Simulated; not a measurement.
# NaCrO2: the cost of one run

Program: an electronic-structure code. Level of theory: DFT PBE+U (U_eff = 3.7 eV on Cr 3d), scalar-relativistic, plane waves, PAW. These are calculated values, not measurements.

These runs use a low cutoff (300 eV) and a coarse mesh on purpose, to show what cheap settings give: their numbers aren't properties of the material.

## Step 1: The system as given

The structure is trigonal, space group R-3m (No. 166). Conventional cell: a = 2.991 Å, b = 2.991 Å, c = 15.762 Å, α = 90.00°, β = 90.00°, γ = 120.00°. Around Na (site symmetry -3m) lie 6 O at 2.34 Å. Cr (site symmetry -3m) is surrounded by 6 O at 2.02 Å. Around O (site symmetry 3m) lie 3 Cr at 2.02 Å and 3 Na at 2.34 Å.

Structure file:

```cif
data_structure
_symmetry_space_group_name_H-M 'R-3m:H'
_symmetry_Int_Tables_number 166
_cell_length_a 2.9908
_cell_length_b 2.9908
_cell_length_c 15.7623
_cell_angle_alpha 90.000
_cell_angle_beta 90.000
_cell_angle_gamma 120.000
_cell_volume 122.10
loop_
_atom_site_label
_atom_site_type_symbol
_atom_site_symmetry_multiplicity
_atom_site_Wyckoff_symbol
_atom_site_fract_x
_atom_site_fract_y
_atom_site_fract_z
_atom_site_occupancy
Na1 Na 3 b 0.33333 0.66667 0.16667 1
Cr1 Cr 3 a 0.00000 0.00000 0.00000 1
O1 O 6 c 0.00000 0.00000 0.26720 1
```

Starting moments: Cr 3.00 μB.

## Step 2: First run, at the start cell

input.yaml reads:

```yaml
crystal:
  lattice:
    - [1.4954021916, 0.8633708578, 5.2541103959]
    - [-1.4954021916, 0.8633708578, 5.2541103959]
    - [0.0, -1.7267417157, 5.2541103959]
  atoms:
    - { symbol: Na, position: [0.5, 0.5, 0.5] }
    - { symbol: Cr, position: [0.0, 0.0, 0.0], spin: 3.0 }
    - { symbol: O, position: [0.26719628, 0.26719628, 0.26719628] }
    - { symbol: O, position: [0.73280372, 0.73280372, 0.73280372] }
basis:
  ecutwfc: 300
  ecutrho_ratio: 4
kpoints:
  mp_grid: { grid: [5, 5, 5] }
hamiltonian:
  xc: pbe
  hubbard: { sites: [{ species: Cr, l: d, u_eff: 3.7 }] }
scf:
  occupations: { method: gaussian, width: 0.05 }
output:
  forces: true
  stress: true
  eigenvalues: true
  populations: true
  hubbard: { sites: [{ species: Cr, l: d }] }
magnetization:
  spin_polarized: true
```

Command:

```console
> dft run input.yaml --threads 1 --pin off --max-ram 2560MiB --backend cpu --events-out ev --progress --plain --runs-dir out
```

What time and memory should one allow on 1 thread of Intel Xeon Platinum 8488C (Sapphire Rapids), shared host?

About 5.4 s, with a peak of 0.38 GiB.
